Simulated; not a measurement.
# C: a slab and its surfaces, (110), 3 layers, part 3 of 3

What do the surfaces of C (110), 3 layers cost, and how tightly do they hold an electron? The runs shown use PAW. Its runs: bulk cell relaxed (PAW); bulk in the slab's orientation (PAW); the reference run (PAW); atoms relaxed (PAW); no images along the normal (PAW); core holes in 1s of C (PAW).

DFT r²SCAN; a cell built from a prototype (diamond type), not taken from measurement. Earlier steps stand in the parts before.

### 8 No images along the normal, PAW

The input, input.yaml:

```yaml
crystal:
  lattice:
    - [2.5174486404, 0.0, 0.0]
    - [0.0, 3.5602100098, 0.0]
    - [0.0, 0.0, 18.5174]
  atoms:
    - { symbol: C, position: [0.75, 0.097647765, 0.4388261615] }
    - { symbol: C, position: [0.25, 0.902352235, 0.4388261615] }
    - { symbol: C, position: [0.25, 0.6099965083, 0.4999999962] }
    - { symbol: C, position: [0.75, 0.3900034917, 0.4999999962] }
    - { symbol: C, position: [0.75, 0.0976477678, 0.5611738422] }
    - { symbol: C, position: [0.25, 0.9023522322, 0.5611738422] }
  periodic: [true, true, false]
kpoints:
  mp_grid: { grid: [10, 7, 1] }
scf:
  occupations: { method: fermi_dirac, width: 0.02 }
hamiltonian:
  xc: r2scan
  pseudopotentials: { kind: paw }
output:
  forces: true
  stress: true
  eigenvalues: true
  write_density: true
  write_potential: true
  elf: true
  volumetric_format: npy
```

Command:

```console
$ dft run input.yaml --threads 2 --pin off --max-ram 4096MiB --backend cpu --events-out ev --progress --plain --runs-dir out
```

Output:

```text
Warning: crystal.periodic: the lattice vector that does not repeat stood 0.000° off the slab's normal, 18.517 Å along it as the deck builds it. The run solves the slab on a vector along the normal, 28.331 Å long, with every atom where it was (on the deck's vector they left 16.25 Å outside them, and the widest stretch free of ions among them is 1.13 Å). A fractional position that the run reports is one of the run's cell, which starts as this one, and not of the deck's: it goes into a deck with that cell's vectors. The slab on that cell runs as it stands in a deck that lists each atom with its symbol and moment, types crystal.periodic and leaves out crystal.checkpoint, crystal.saddle_side, crystal.structure_sha256, crystal.space_group, crystal.setting, crystal.reduce_to_primitive, crystal.supercell, crystal.defects and each atom's wyckoff. Where those keys changed the vectors of the plane, lay the indices of each lattice_plane and lattice_line anew on these rows. Along the normal they count this vector already. An outside_sphere can name other atoms there (type this run's as sites). In the order of the run's atom list the slab is: crystal.lattice: [[2.5174486404, 0.0, 0.0], [0.0, 3.5602100098, 0.0], [0.0, 0.0, 28.33112188518836]]; position: [0.75, 0.09764776499999998, 0.2868195476299994]; position: [0.25, 0.902352235, 0.2868195476299994]; position: [0.25, 0.6099965083, 0.3268031519243991]; position: [0.75, 0.3900034917, 0.3268031519243991]; position: [0.75, 0.09764776780000001, 0.36678676360455015]; position: [0.25, 0.9023522322, 0.36678676360455015];
crystal.periodic: the lattice vector that does not repeat stood 0.000° off the slab's normal, 18.517 Å along it as the deck builds it. The run solves the slab on a vector along the normal, 28.331 Å long, with every atom where it was (on the deck's vector they left 16.25 Å outside them, and the widest stretch free of ions among them is 1.13 Å). A fractional position that the run reports is one of the run's cell, which starts as this one, and not of the deck's: it goes into a deck with that cell's vectors. The slab on that cell runs as it stands in a deck that lists each atom with its symbol and moment, types crystal.periodic and leaves out crystal.checkpoint, crystal.saddle_side, crystal.structure_sha256, crystal.space_group, crystal.setting, crystal.reduce_to_primitive, crystal.supercell, crystal.defects and each atom's wyckoff. Where those keys changed the vectors of the plane, lay the indices of each lattice_plane and lattice_line anew on these rows. Along the normal they count this vector already. An outside_sphere can name other atoms there (type this run's as sites). In the order of the run's atom list the slab is: crystal.lattice: [[2.5174486404, 0.0, 0.0], [0.0, 3.5602100098, 0.0], [0.0, 0.0, 28.33112188518836]]; position: [0.75, 0.09764776499999998, 0.2868195476299994]; position: [0.25, 0.902352235, 0.2868195476299994]; position: [0.25, 0.6099965083, 0.3268031519243991]; position: [0.75, 0.3900034917, 0.3268031519243991]; position: [0.75, 0.09764776780000001, 0.36678676360455015]; position: [0.25, 0.9023522322, 0.36678676360455015];
Engine: dft
Pseudopotentials: kind: paw
Pseudopotential: C, paw, valence charge 4, recommended cutoff 500 eV (meta_gga)
Functional definition: r2SCAN
  parameter k0 = 0.174
  parameter k1 = 0.065
  parameter a1 = 4.9479
  exchange = r2scan_x(k0 = k0, k1 = k1, a1 = a1)
  correlation = r2scan_c
Crystal: 6 atoms, lattice volume = 253.922 Å³
Basis set: ecut = 500 eV, 6459 PW (Γ), exchange–correlation on 80×108×864 points (64 copies of the dense FFT grid, shifted against one another)
Bands: 18, of which v1, the nominal top of the filled ones, is band 12 counted from 1 (11 counted from 0)
Symmetry: 8 space group operations
Space group: Pmma (ITA 51), of the structure as read, at distance tolerance 6.3e-5 Å
k-points: 24 of 70
Non-local potential: C, projectors of the file, l = 0: 2, l = 1: 2, l = 2: 1
PAW form: soft (Blöchl's): semilocal exchange-correlation on the pseudo side does not see the compensation charge
PAW frozen core: C, regenerated for the run's functional (the file was generated under x = pbe(κ = 0.804, μ = 0.2195149727645171), c = pbe(β = 0.06672455060314922))
PAW one-centre angular grid: C, 302 points (default); XC on 239 of its mesh's 2573 points in the sphere
Initial density: superposition of atomic densities (neutral atoms: chi_scale 0, normalization atom), corrected by the library's trained network
Initial wavefunctions: pseudopotential atomic-orbital guess
Functional: x = r2scan, c = r2scan; τ floored in thin density (d = 2e-4 eV/Å³)
SCF iter   1: F=—  HF=-1502.992696 eV  |F-HF|=—  |Δ(HF+E_count)|=         —  Δρ=8.54e-3  dr2=1.44e-1  dr2_τ=1.01e0  ethr=1.77e-3  ⟨swp⟩=12.9  Hψ=4255  notcnv=0  defer=1
preconditioner: auto → LDOS  [insulator: Δε(μ)=0.071 eV  Ē_g=14.977 eV  σ=0.020 eV  W_gap=0.62  n_scr=26 (ndim 8)  ℏωp=11.4 eV  f_vac=0.786  D(μ)=1.75/eV (n_scr^D=10)  ε∞_Penn≈1.6  β→1.0]
SCF iter   2: F=—  HF=-1503.121483 eV  |F-HF|=—  |Δ(HF+E_count)|=   1.29e-1  Δρ=2.48e-3  dr2=1.13e-2  dr2_τ=1.01e-3  ethr=5.98e-4  ⟨swp⟩=4.5  Hψ=1219  notcnv=0  defer=32
SCF iter   3: F=—  HF=-1503.121712 eV  |F-HF|=—  |Δ(HF+E_count)|=   2.28e-4  Δρ=1.10e-3  dr2=4.76e-3  dr2_τ=9.87e-5  ethr=4.72e-5  ⟨swp⟩=4.5  Hψ=1141  notcnv=0  defer=32
SCF iter   4: F=—  HF=-1503.121184 eV  |F-HF|=—  |Δ(HF+E_count)|=   5.27e-4  Δρ=5.77e-4  dr2=9.66e-4  dr2_τ=8.03e-6  ethr=1.98e-5  ⟨swp⟩=3.7  Hψ=807  notcnv=0  defer=32
SCF iter   5: F=—  HF=-1503.121062 eV  |F-HF|=—  |Δ(HF+E_count)|=   1.22e-4  Δρ=1.55e-4  dr2=6.47e-5  dr2_τ=1.46e-6  ethr=4.02e-6  ⟨swp⟩=4.0  Hψ=974  notcnv=0  defer=32
SCF iter   6: F=—  HF=-1503.121013 eV  |F-HF|=—  |Δ(HF+E_count)|=   4.96e-5  Δρ=3.03e-5  dr2=3.10e-6  dr2_τ=1.05e-7  ethr=2.69e-7  ⟨swp⟩=3.7  Hψ=995  notcnv=0  defer=32
SCF iter   7: F=-1503.121013 eV  HF=-1503.121013 eV  |F-HF|=1.25e-7  |Δ(HF+E_count)|=   6.81e-9  Δρ=5.98e-6  dr2=5.47e-8  dr2_τ=8.02e-9  ethr=4.17e-10  ⟨swp⟩=25.5  Hψ=5744  notcnv=0
SCF 1 converged in 7 iterations: F = -1503.121013 eV  dr2 = 5.47e-8
WARN: The output density's exchange-correlation potential varies sharply where the density is thin. Do not read a vacuum level from v_tot or v_xc, or from such a field of the output density. On a cell that repeats whose density bears no net charge and no dipole along the vacuum's axis use v_es (v_loc + v_h of the components); under efield.dipole_correction with no amplitude use v_es + v_field, which holds any external_charges[].barrier, or the levels of the report's work_function block, which leave it out; under a non-zero efield.amplitude the vacuum is tilted and has no level; on a cell that repeats and bears such a dipole with no correction it is tilted too, and efield.dipole_correction with no amplitude gives each side of its ramp a level where efield: is served; in a cell that repeats whose density bears a net charge (total_charge, or a fill off its count) it is curved and has none; of a slab under crystal.periodic whose density bears no net charge use v_es, which has a level on each side, short of where the two are joined; of another it falls or rises all the way out and has none; of a slab beside external_charges read slab_vacuum_level instead, which it has where they leave it neutral. The grid or the basis barely resolves most such structure, and the values can differ between equally converged runs; as a rule a tighter scf.convergence.dr2_threshold does not remove it. Where the density itself ripples (under the LDA too) a higher basis.ecutwfc lessens it. The files hold the spikes' plane waves up to the density's cutoff. Files: v_tot_of_output_density and the like, and their columns of v_z.tsv (output.write_potential); v_xc_of_output_density and the like, and their columns of v_comp_z.tsv (output.write_potential_components). Measured: with its Gaussian average of σ = 0.25 Å subtracted twice, the exchange-correlation potential is over 0.1 eV at 490 of the grid points where the equally averaged density (valence and model cores) is under 1e-3 e/Å³, and 0.206 eV at the most among them, at an averaged density of 1.8e-9 e/Å³. The input density's (outcome.potential() and, of a run that writes arrays, v_tot and v_xc) is over 0.1 eV, so measured, at 318 points of its own thin density, 0.411 eV at the most. See output.write_potential in the manual, Limitations
SCF converged after 7 iterations
Free energy (F): -1503.121013 eV
Harris-Foulkes:  -1503.121013 eV  (|F-HF|=1.25e-7)
Internal energy: -1503.117204 eV  (E = F + TS)
E sigma→0 (E₀):  -1503.119108 eV
Entropy (-TS):   -0.003808 eV (-0.635 meV/atom)
Fermi energy:    -5.912276 eV
--- Per-component energies (eV) ---
  E_band       = -357.602314
  E_kinetic    = 543.604375
  E_local      = -34868.085443  (includes V_loc(G=0)·N_el)
  E_nonlocal   = 160.774251
  E_hartree    = 17107.315412
  E_xc         = -282.635343
  E_vxc        = -391.512290  (∫ρ·V_xc dr)
  E_paw        = -603.921339  (= ΣΔE_a)
  E_vpaw       = -38.766174  (= ΣTr[D̂ρ^β])
  E_aug_tail   = 0.000026  (compensation charges beyond the density's cutoff)
  E_vtau       = 21.750717  (kinetic-family band-sum trace: ∫τ·v_τ [+ j·A + Jᵃ·Aᵃ] dr)
  E_ewald      = 16439.979499
  E_core_change = -0.148642  (= ΣΔE_core)
  E_smearing   = -0.003808  (= −TS)
  E_closure    = 0.000000  (closes the sum)
  Σ components = -1503.121013   (vs F -1503.121013, Δ=0.00e0)
--- Forces (eV/Å), atoms counted from 1 ---
  atom   1  C      0.00000000    -0.00007679    -0.00057367
  atom   2  C     -0.00000000     0.00007679    -0.00057367
  atom   3  C     -0.00000000     0.00049759     0.00000000
  atom   4  C      0.00000000    -0.00049759     0.00000000
  atom   5  C      0.00000000    -0.00007679     0.00057367
  atom   6  C     -0.00000000     0.00007679     0.00057367
  max |Σ_I F_I| component: 1.08e-19 eV/Å
--- 2D stress c σ (N/m, compression-positive) ---
       -6.315097      -0.000000      -0.000000
       -0.000000      15.964379       0.000000
        0.000000       0.000000       0.000000
  P = ½ c Tr σ = 4.8246 N/m
--- Band table (eV; the first three rows and the last of 24) ---
  k-point 0: bands = ["-27.9579", "-23.1359", "-19.9944", "-18.5988", "-13.8201", "-13.0871", "-12.8082", "-12.8010", "-10.5591", "-8.3755", "-8.1897", "-5.2016", "-5.0227", "-0.4079 (-0.4079°)", "-0.2837 (-0.2837°)", "-0.2038 (-0.2145°)", "-0.1050", "0.7032"]
  k-point 1: bands = ["-27.7697", "-23.0282", "-21.4299", "-17.3206", "-14.5629", "-13.4529", "-12.9237", "-11.1924", "-10.5418", "-8.7254", "-7.7447", "-6.1469", "-4.5764", "-1.0703 (-1.0703°)", "-0.2755 (-0.2757°)", "0.0630 (0.0517°)", "0.2087", "0.9452"]
  k-point 2: bands = ["-27.2135", "-23.2470", "-22.7561", "-16.1065", "-16.0598", "-12.4482", "-12.4117", "-10.5024", "-10.1242", "-9.5832", "-7.0309", "-6.5445", "-4.9634", "-2.3073", "0.1483 (0.1483°)", "0.8180 (0.8046°)", "0.9133", "1.6733"]
  k-point 23: bands = ["-22.1920", "-22.1920", "-19.6895", "-19.6895", "-18.4538", "-18.4538", "-12.5648", "-12.5648", "-11.8366", "-11.8366", "-6.5141", "-6.5141", "-4.3124", "-4.3124", "3.7702", "3.7702", "4.1234", "4.1234"]
  ° read free of the cell's end (the report's vacuum.weakly_bound_levels)
```

Run time: 9.9 s. Hardware: 2 threads of Intel Xeon Platinum 8488C (Sapphire Rapids), shared host; peak memory 1 GiB.

In short: no gap.

Density in a lattice plane of the grid's cell (edges 3.56 and 28.33 Å, at 0.250 of the third edge), which holds C.

Ten even steps from '0' (0.00 e/Å³) to '9' (1.65 e/Å³):
```
000000
000000
000000
000000
000000
000000
000000
000000
000000
000000
000000
100001
611379
720269
100001
000000
000000
000000
000000
000000
```
Columns run along the first of these edges and rows up along the second, over one cell in 6 and 20 even steps from the bottom left corner. Atoms in the plane (fractional): C at (0.90, 0.29), C at (0.61, 0.33), C at (0.90, 0.37).

ELF in the same plane.

Ten even steps from '0' (0.00) to '9' (0.86):
```
000000
000000
000000
000000
000000
000000
000000
000000
000000
000000
000000
610088
620498
620497
510078
000000
000000
000000
000000
000000
```
Columns run along the first of these edges and rows up along the second, over one cell in 6 and 20 even steps from the bottom left corner. Atoms in the plane (fractional): C at (0.90, 0.29), C at (0.61, 0.33), C at (0.90, 0.37).

Both are smooth fields of the valence electrons: close to the nuclei they are not physical.

Maxima of ELF outside the ion cores: 0.95 on the C–C line, 0.7 Å from C; 0.84 beside C, off the lines to its neighbours, 0.8 Å from C.

### 9 Core holes in 1s of C, PAW

Edit input.yaml of step 8 so:

```diff
@@ -12,3 +12,2 @@
     - { symbol: C, position: [0.25, 0.9023522322, 0.5611738422] }
-  periodic: [true, true, false]
 kpoints:
@@ -24,2 +23,6 @@
   eigenvalues: true
+  core_levels:
+    shells: { C: ["1s"] }
+    counted_from: conduction_bottom
+    add_spin: false
   write_density: true
```

Command:

```console
$ dft run input.yaml --threads 2 --pin off --max-ram 4096MiB --backend cpu --events-out ev --progress --plain --runs-dir out
```

Output, cut to the lines that bear on the results:

```text
[...]
[... 3 set-up lines as earlier in the session ...]
[...]
Crystal: 6 atoms, lattice volume = 165.965 Å³
Basis set: ecut = 500 eV, 4231 PW (Γ), exchange–correlation on 80×108×576 points (64 copies of the dense FFT grid, shifted against one another)
Bands: 18, of which v1, the nominal top of the filled ones, is band 12 counted from 1 (11 counted from 0)
[... 1 set-up line as earlier in the session ...]
Space group: Pmma (ITA 51), of the structure as read, at distance tolerance 5.5e-5 Å
[...]
WARN: The output density's exchange-correlation potential varies sharply where the density is thin. Do not read a vacuum level from v_tot or v_xc, or from such a field of the output density. On a cell that repeats whose density bears no net charge and no dipole along the vacuum's axis use [...]
--- Core levels from the conduction bottom, as differences alone (as output.core_levels.counted_from types it; a hole's nearest image at 2.5 Å) ---
  the holes have no spin, as output.core_levels.add_spin types it
  atom         alike  shell      binding/eV   shift/eV difference/eV images/eV   SCF
  C 0              4     1s               –     +0.000       282.797         –    10
  C 2              2     1s               –     +1.746       284.543         –    10
  the dataset of C with a 1s hole: scattering error 0.003 eV (0.001 eV in the local channel); free atom: scalar-relativistic, large and small components
```

It took 25 s on 2 threads of Intel Xeon Platinum 8488C (Sapphire Rapids), shared host; peak memory 0.78 GiB.

In short: no gap.

Density in a lattice plane of the grid's cell (edges 3.56 and 18.52 Å, at 0.250 of the third edge), which holds C.

Ten even steps from '0' (0.00 e/Å³) to '9' (1.79 e/Å³):
```
000000
000000
000000
000000
000000
000000
000000
200013
820149
102994
820149
200013
000000
000000
000000
000000
000000
000000
000000
000000
```
Columns run along the first of these edges and rows up along the second, over one cell in 6 and 20 even steps from the bottom left corner. Atoms in the plane (fractional): C at (0.90, 0.44), C at (0.61, 0.50), C at (0.90, 0.56).

ELF in the same plane.

Values, 12 rows by 6 columns:
```
0.00 0.00 0.00 0.00 0.00 0.00
0.00 0.00 0.00 0.00 0.00 0.00
0.00 0.00 0.00 0.00 0.00 0.00
0.05 0.02 0.01 0.01 0.08 0.13
0.53 0.29 0.03 0.11 0.81 0.63
0.15 0.03 0.33 0.49 0.15 0.60
0.53 0.29 0.03 0.11 0.81 0.63
0.05 0.02 0.01 0.01 0.08 0.13
0.00 0.00 0.00 0.00 0.00 0.00
0.00 0.00 0.00 0.00 0.00 0.00
0.00 0.00 0.00 0.00 0.00 0.00
0.00 0.00 0.00 0.00 0.00 0.00
```
Columns run along the first of these edges and rows up along the second, over one cell in 6 and 12 even steps from the bottom left corner. Atoms in the plane (fractional): C at (0.90, 0.44), C at (0.61, 0.50), C at (0.90, 0.56).

Both are smooth fields of the valence electrons: close to the nuclei they are not physical.

Maxima of ELF outside the ion cores: 0.95 on the C–C line, 0.7 Å from C; 0.84 beside C, off the lines to its neighbours, 0.9 Å from C.

### 10 The series in one table

| run | surface energy (J/m²) | work function (eV; upper / lower face where they differ) | gap (eV) | largest force (eV/Å) | time |
| --- | --- | --- | --- | --- | --- |
| Slab as cut, PAW | 6.695 | 6.17 | none | 4.835 | 6.9 s |
| Atoms relaxed, PAW | 5.554 | 5.91 | none | 0.001 | 31 s |
| No images along the normal, PAW | 5.554 | – | none | 0.001 | 9.9 s |
| Core holes in 1s of C, PAW | – | – | none | 0.001 | 25 s |

Surface energy: (F of the slab less that of as many bulk atoms) over twice the area, the bulk computed in the slab's orientation.

### 11 What came out

What follows sums up all 3 parts.

| quantity | value |
| --- | --- |
| surface energy (PAW, relaxed) | 5.55 J/m² |
| work function (PAW, relaxed) | 5.91 eV |
| outer layer spacing (PAW) | 1.26 → 1.13 Å |

**Reading.** By PAW the surface costs 6.70 J/m² as cut and 5.55 J/m² relaxed. The outermost spacing changes by -10.0 % (PAW). Thickness wasn't converged, and no reconstruction was sought.
